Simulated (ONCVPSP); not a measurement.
# Pseudopotential generation for Al: ONCV, LDA (Perdew-Wang 92)

Aim: build the potential from the settings below, then test how well it stands in for the atom: other configurations, scattering, ghost states and the plane-wave cutoff that it needs.

Program: ONCVPSP 4.0.1. Reference atom: LDA (Perdew-Wang 92), scalar-relativistic, spherical and spin-unpolarised. All values are calculated.

**1. Settings**

Typed settings, in words:

```
element                 : aluminium (Al, Z = 13)
type                    : optimised norm-conserving Vanderbilt (ONCV)
frozen core             : [Ne]
valence charge          : 3
reference configuration : 3s1.75 3p1.25
partial waves           : 3s: rc 1.60 bohr, ncon 5, nbas 8, qcut 4.1 1/bohr, 2 projectors, debl 2.9 Ha; 3p: rc 2.50 bohr, ncon 5, nbas 8, qcut 3.4 1/bohr, 3 projectors, debl 0.9 Ha
local potential         : polynomial inside 1.30 bohr (lpopt 5, dvloc0 4 Ha)
core correction         : polynomial model core, fcfact 0.2
```

**2. The generation run**

Al.dat

```
# ATOM AND REFERENCE CONFIGURATION
# atsym  z   nc   nv     iexc    psfile
  Al 13.00    3    2  -001012      upf
#
#   n    l    f
    1    0    2.00
    2    0    2.00
    2    1    6.00
    3    0    1.75
    3    1    1.25
#
# PSEUDOPOTENTIAL AND OPTIMIZATION
# lmax
    1
#
#   l,   rc,      ep,       ncon, nbas, qcut
    0    1.60    0.00    5    8    4.10
    1    2.50    0.00    5    8    3.40
#
# LOCAL POTENTIAL
# lloc, lpopt,  rc(5),   dvloc0
    4    5    1.30    4.00
#
# VANDERBILT-KLEINMAN-BYLANDER PROJECTORs
# l, nproj, debl
    0    2    2.90
    1    3    0.90
#
# MODEL CORE CHARGE
# icmod, fcfact, rcfact
    1    0.20    0.00
#
# LOG DERIVATIVE ANALYSIS
# epsh1, epsh2, depsh
   -2.00    5.00    0.02
#
# OUTPUT GRID
# rlmax, drl
    6.00    0.01
#
# TEST CONFIGURATIONS
# ncnf
    4
# nvcnf
#   n    l    f
    2
    3    0    2.00
    3    1    1.00
#
    2
    3    0    2.00
    3    1    0.00
#
    2
    3    0    1.00
    3    1    0.00
#
    2
    3    0    1.00
    3    1    2.00
#
```

On the command line:

```sh
$ oncvpsp.x < Al.dat > Al.out
```

The output, Al.out (without the consistency checks and plot data):

```text
ONCVPSP  (Optimized Norm-Conservinng Vanderbilt PSeudopotential)
scalar-relativistic version 4.0.1

#   n    l    f        energy (Ha)
    1    0    2.00    -5.5299427E+01
    2    0    2.00    -3.9679319E+00
    2    1    6.00    -2.5792368E+00
    3    0    1.75    -2.9592893E-01
    3    1    1.25    -1.0841558E-01

Reference configufation results
  iterations    24
  all-electron total energy (Ha)   -2.41719400D+02

Begin loop to  construct optimized pseudo wave functions
and semi-local pseudopoentials for all angular momenta

   Wellstate for l =  0  n =  5
     eigenvalue =   2.6041
     asymptotic potential =   3.1041
     half-point radius =  3.4593

Calculating optimized projector #   1

 for l=   0

    Fraction of norm inside rc  0.162056
    Optimizing pswf for qcut=   4.11 a_B^-1,  ecut=   8.44 Ha
    Residual kinetic energy error=  5.09D-03 Ha

    Energy error per electron        Cutoff
         Ha          eV             Ha
         0.01000     0.27211        3.70
         0.00100     0.02721       48.91
         0.00010     0.00272       63.06
         0.00001     0.00027       71.40

Calculating optimized projector #   2

 for l=   0

    Fraction of norm inside rc  0.112759
    Optimizing pswf for qcut=   4.11 a_B^-1,  ecut=   8.44 Ha
    Residual kinetic energy error=  3.18D-02 Ha

    Energy error per electron        Cutoff
         Ha          eV             Ha
         0.01000     0.27211       11.46
         0.00100     0.02721       39.87
         0.00010     0.00272       82.31
         0.00001     0.00027       93.70

   Wellstate for l =  1  n =  4
     eigenvalue =   0.7916
     asymptotic potential =   1.2916
     half-point radius =  4.1509

   Wellstate for l =  1  n =  5
     eigenvalue =   1.6916
     asymptotic potential =   2.1916
     half-point radius =  4.5912

Calculating optimized projector #   1

 for l=   1

    Fraction of norm inside rc  0.306934
    Optimizing pswf for qcut=   3.39 a_B^-1,  ecut=   5.75 Ha
    Residual kinetic energy error=  5.50D-05 Ha

    Energy error per electron        Cutoff
         Ha          eV             Ha
         0.01000     0.27211        1.32
         0.00100     0.02721        2.20
         0.00010     0.00272        4.64
         0.00001     0.00027       18.08

Calculating optimized projector #   2

 for l=   1

    Fraction of norm inside rc  0.305294
    Optimizing pswf for qcut=   3.39 a_B^-1,  ecut=   5.75 Ha
    Residual kinetic energy error=  1.73D-04 Ha

    Energy error per electron        Cutoff
         Ha          eV             Ha
         0.01000     0.27211        2.52
         0.00100     0.02721        3.62
         0.00010     0.00272       13.52
         0.00001     0.00027       38.02

Calculating optimized projector #   3

 for l=   1

    Fraction of norm inside rc  0.181924
    Optimizing pswf for qcut=   3.39 a_B^-1,  ecut=   5.75 Ha
    Residual kinetic energy error=  2.40D-03 Ha

    Energy error per electron        Cutoff
         Ha          eV             Ha
         0.01000     0.27211        3.86
         0.00100     0.02721       13.54
         0.00010     0.00272       42.16
         0.00001     0.00027       51.41

Construct Vanderbilt / Kleinmman-Bylander projectors

B matrix Hermiticity error, ll=   0
   1   2   -1.0633E-04

  Orthonormal projector coefficients -1.0371E+01  2.4925E+00

B matrix Hermiticity error, ll=   1
   1   2    2.6855E-05
   1   3   -4.0968E-05
   2   3    3.7018E-05

  Orthonormal projector coefficients  1.2977E+02  8.9060E-01  2.4258E-01

Model core correction analysis
  based on d2Exc/dn_idn_j

d2excae - all-electron derivatives

   -2.399638D-02   -1.346756D-02
   -1.347237D-02   -7.836098D-03

d2excps - pseudofunction derivatives with no core correction

   -2.996191D-02   -1.625353D-02
   -1.626165D-02   -9.155950D-03

rms 2nd derivative error    3.635631E-03

Polynomial model core charge

d2excps - pseudofunction derivatives with core correction

   -2.450253D-02   -1.384172D-02
   -1.384656D-02   -8.054317D-03

rms 2nd derivative error    3.820397E-04

Pseudoatom total energy   -1.924683

Diagnostic tests using Vanderbilt-Kleinman-Bylander pseudopotentials
  1 or more projectors used as specified by nproj input data

   l    rcore       rmatch      e in        delta e   norm test  slope test

   0   1.6004289   1.6490213  -0.2959289   0.0000003   1.0000345   1.0000288
run_diag: lschvkbbe ERROR   2   1   0  60  2.60407106E+00  2.29366396E+00
   0   1.6004289   1.6490213   2.6040711  -0.3104071   0.1975082   0.3333364

   1   2.5065994   2.5827052  -0.1084156  -0.0000000   1.0000118   0.9999508
   1   2.5065994   2.5827052   0.7915844   0.0000001   1.0000754   1.0000754
   1   2.5065994   2.5827052   1.6915844   0.0000130   1.0000975   1.0000975

 Testing for bound ghosts
   n   l    E NL Schr. Eq   E Basis Diag.   E Cutoff

       0                       -2.966677    101.33  WARNING - GHOST(-)
   1   0       -0.295929       -0.266605    101.33

   2   1       -0.108416       -0.101518     62.61

 Testing for highly-localized positive-energy ghosts
       l    <radius>/rc     E Basis Diag.   E Cutoff

       1        0.314573       19.045672     62.61  WARNING - GHOST(+)

       1        0.535904      154.564380     62.61  WARNING - GHOST(+)

Test configuration 0

   n   l     f        eae           eps        diff
   1   0  2.0000  -55.29942725
   2   0  2.0000   -3.96793191
   2   1  6.0000   -2.57923683
   3   0  1.7500   -0.29592893   -0.29592862    3.15D-07
   3   1  1.2500   -0.10841558   -0.10841559   -9.43D-09

    Total energies and differences
      AE_ref= -2.41719400D+02  AE_tst= -2.41719400D+02  dif=  0.00D+00
      PS_ref= -1.92468287D+00  PS_tst= -1.92468287D+00  dif= -5.33D-15
      PSP excitation error=  5.33D-15

Test configuration 1

   n   l     f        eae           eps        diff
   1   0  2.0000  -55.28193956
   2   0  2.0000   -3.95085762
   2   1  6.0000   -2.56228932
   3   0  2.0000   -0.28775247   -0.28771258    3.99D-05
   3   1  1.0000   -0.10230788   -0.10231735   -9.46D-06

    Total energies and differences
      AE_ref= -2.41719400D+02  AE_tst= -2.41766020D+02  dif= -4.66D-02
      PS_ref= -1.92468287D+00  PS_tst= -1.97129809D+00  dif= -4.66D-02
      PSP excitation error= -5.24D-06

Test configuration 2

   n   l     f        eae           eps        diff
   1   0  2.0000  -55.59509056
   2   0  2.0000   -4.25826699
   2   1  6.0000   -2.87010140
   3   0  2.0000   -0.54817653   -0.54797638    2.00D-04

    Total energies and differences
      AE_ref= -2.41719400D+02  AE_tst= -2.41551372D+02  dif=  1.68D-01
      PS_ref= -1.92468287D+00  PS_tst= -1.75667197D+00  dif=  1.68D-01
      PSP excitation error=  1.65D-05

Test configuration 3

   n   l     f        eae           eps        diff
   1   0  2.0000  -56.06049498
   2   0  2.0000   -4.70961759
   2   1  6.0000   -3.32137754
   3   0  1.0000   -0.87938017   -0.87914462    2.36D-04

    Total energies and differences
      AE_ref= -2.41719400D+02  AE_tst= -2.40839522D+02  dif=  8.80D-01
      PS_ref= -1.92468287D+00  PS_tst= -1.04502787D+00  dif=  8.80D-01
      PSP excitation error=  2.23D-04

Test configuration 4

   n   l     f        eae           eps        diff
   1   0  2.0000  -55.34897555
   2   0  2.0000   -4.01642083
   2   1  6.0000   -2.62730943
   3   0  1.0000   -0.31838364   -0.31852556   -1.42D-04
   3   1  2.0000   -0.12515740   -0.12514202    1.54D-05

    Total energies and differences
      AE_ref= -2.41719400D+02  AE_tst= -2.41576580D+02  dif=  1.43D-01
      PS_ref= -1.92468287D+00  PS_tst= -1.78180231D+00  dif=  1.43D-01
      PSP excitation error= -6.08D-05
```

Run time: 4.1 s. Hardware: 1 thread of Intel Xeon Platinum 8259CL at 2.50GHz, shared host.

All-electron and pseudo partial waves u(r) = r·R(r), from the program's wave files:

```csv
r (bohr),3p AE,3p PS,3s AE,3s PS
0.125,-0.1021,0.0037,0.0782,0.0336
0.250,-0.1989,0.0147,-0.1740,0.0606
0.375,-0.2209,0.0330,-0.2963,0.0873
0.500,-0.1873,0.0583,-0.2829,0.1256
0.625,-0.1227,0.0896,-0.1886,0.1753
0.750,-0.0439,0.1259,-0.0579,0.2241
0.875,0.0388,0.1658,0.0813,0.2651
1.000,0.1193,0.2081,0.2134,0.3075
1.125,0.1944,0.2519,0.3304,0.3646
1.250,0.2623,0.2964,0.4292,0.4367
1.375,0.3225,0.3406,0.5093,0.5099
1.500,0.3748,0.3833,0.5715,0.5715
1.625,0.4195,0.4228,0.6174,0.6174
1.750,0.4569,0.4579,0.6490,0.6489
1.875,0.4874,0.4877,0.6680,0.6679
2.000,0.5117,0.5118,0.6764,0.6763
2.125,0.5303,0.5303,0.6759,0.6759
2.250,0.5437,0.5437,0.6681,0.6681
2.375,0.5526,0.5526,0.6545,0.6545
2.500,0.5574,0.5574,0.6363,0.6363
2.625,0.5587,0.5587,0.6146,0.6146
2.750,0.5569,0.5569,0.5903,0.5903
2.875,0.5525,0.5525,0.5643,0.5643
3.000,0.5459,0.5459,0.5371,0.5371
3.125,0.5373,0.5373,0.5094,0.5093
3.250,0.5272,0.5272,0.4814,0.4814
```

Densities times 4π (e/bohr³); a dash where the program caps the true core:

```
r (bohr)  pseudo valence  true core  model core
   0.125          0.1272          –       2.882
   0.375          0.1046          –       2.793
   0.625          0.1634          –       2.413
   0.875          0.2055          –       1.722
   1.125          0.2465      1.654      0.9479
   1.375          0.3174     0.4124      0.3722
   1.625          0.3372     0.1049      0.1048
   1.875          0.3067    0.02722     0.02722
   2.125          0.2549    0.00721     0.00721
   2.375          0.2006   0.001942    0.001942
   2.625          0.1526  0.0005316   0.0005316
   2.875          0.1136  0.0001472   0.0001472
   3.125         0.08345  4.126e-05   4.126e-05
```

**3. The configuration tests of the same run**

Energies count from the reference configuration 3s1.75 3p1.25; the error is all-electron less pseudo.

```csv
valence configuration,charge,ΔE all-electron (eV),error AE − PS (meV)
3s2 3p1,0,-1.269,-0.1
3s2 3p0,+1,4.572,+0.4
3s1 3p0,+2,23.943,+6.1
3s1 3p2,0,3.886,-1.7
```

**4. Scattering by logarithmic derivatives**

Taken from the files of the generation run. The phase is arctan(r·R′/R) of the radial function R, unwrapped, with energies in Ha. A pole is an energy at which the radial function vanishes at the test radius. The pseudo phase is shifted by a multiple of π to meet the all-electron one at the reference energy. Levels narrower than the energy grid can be missing from the poles. The last column is the largest difference on the grid between −0.5 and +0.5 Ha.

```tsv
channel	radius (bohr)	reference (Ha)	poles AE	poles PS	window around the reference with phases within 0.05 rad (Ha)	largest difference near zero (rad)
s	1.62	-0.30	3.40	3.40	the whole range	0.001
p	2.54	-0.11	0.80, 4.37	0.80, 4.22	below 4.9	0.000
```

Phases (rad) along the scan:

```
E (Ha)    s AE    s PS    p AE    p PS
 -1.98   1.061   1.078   1.300   1.299
 -1.62   0.957   0.967   1.254   1.253
 -1.26   0.801   0.806   1.180   1.179
 -0.90   0.552   0.554   1.036   1.035
 -0.54   0.159   0.159   0.643   0.642
 -0.18  -0.337  -0.337  -0.526  -0.526
  0.18  -0.751  -0.750  -1.242  -1.242
  0.54  -1.017  -1.017  -1.474  -1.474
  0.90  -1.183  -1.182  -1.601  -1.601
  1.26  -1.292  -1.292  -1.714  -1.714
  1.62  -1.369  -1.369  -1.882  -1.882
  1.98  -1.426  -1.426  -2.377  -2.377
  2.34  -1.472  -1.472  -3.860  -3.863
  2.70  -1.510  -1.510  -4.375  -4.377
  3.06  -1.543  -1.542  -4.528  -4.531
  3.42  -1.572  -1.572  -4.604  -4.609
  3.78  -1.600  -1.600  -4.653  -4.661
  4.14  -1.628  -1.627  -4.691  -4.703
  4.50  -1.657  -1.655  -4.724  -4.746
  4.86  -1.688  -1.684  -4.757  -4.800
```

**5. Plane-wave cutoff and ghosts**

From the same output: the cutoffs (Ha) at which the residual kinetic energy of the hardest occupied pseudo-wave falls to 1 and 0.1 mHa per electron are 49 Ha and 63 Ha.

The program's own ghost test: GHOST(-) flagged for s at -80.7 eV; GHOST(+) flagged for p at 518.3 eV, p at 4205.9 eV.

Cutoff (Ha) at which the first wave of each channel reaches a given error (Ha per electron):

| error | s | p |
| --- | --- | --- |
| 1.0e-02 | 3.7 | 1.3 |
| 3.2e-03 | 20.0 | 1.7 |
| 1.0e-03 | 48.9 | 2.2 |
| 3.2e-04 | 57.3 | 2.7 |
| 1.0e-04 | 63.1 | 4.6 |
| 3.2e-05 | 67.5 | 7.1 |
| 1.0e-05 | 71.4 | 18.1 |

**6. Summary of results**

```
                                                quantity                                                  value
  cutoffs for 1 and 0.1 mHa per electron, occupied waves                                        49 Ha and 63 Ha
                                            bound ghosts                                         s at -80.73 eV
                                          GHOST(+) flags  p at 518 eV (1 near or above the test basis's cutoff)
                            largest test error (AE − PS)                                  +6.1 meV, for 3s1 3p0
largest phase difference near zero energy, channels read                                              0.001 rad
 rms error of d²Exc/dn², without and with the model core                                      3.64 and 0.38 mHa
```

A bound ghost (s) makes it unfit for use: electrons can fall into a state that the atom doesn't have. By total energies transferability is good: the largest error is 6.1 meV on 23.9 eV, for 3s1 3p0. Atomic tests can pass in spite of a ghost, since they solve only for the levels asked. The potential is hard: the looser tolerance needs 49 Ha. At the looser tolerance the 3s wave is the slowest; 3p needs 2 Ha. Near zero energy the phases of the channels with partial waves agree within 0.001 rad. The program also flags highly localised states, GHOST(+) (p). All of this concerns the isolated atom, not yet a solid.
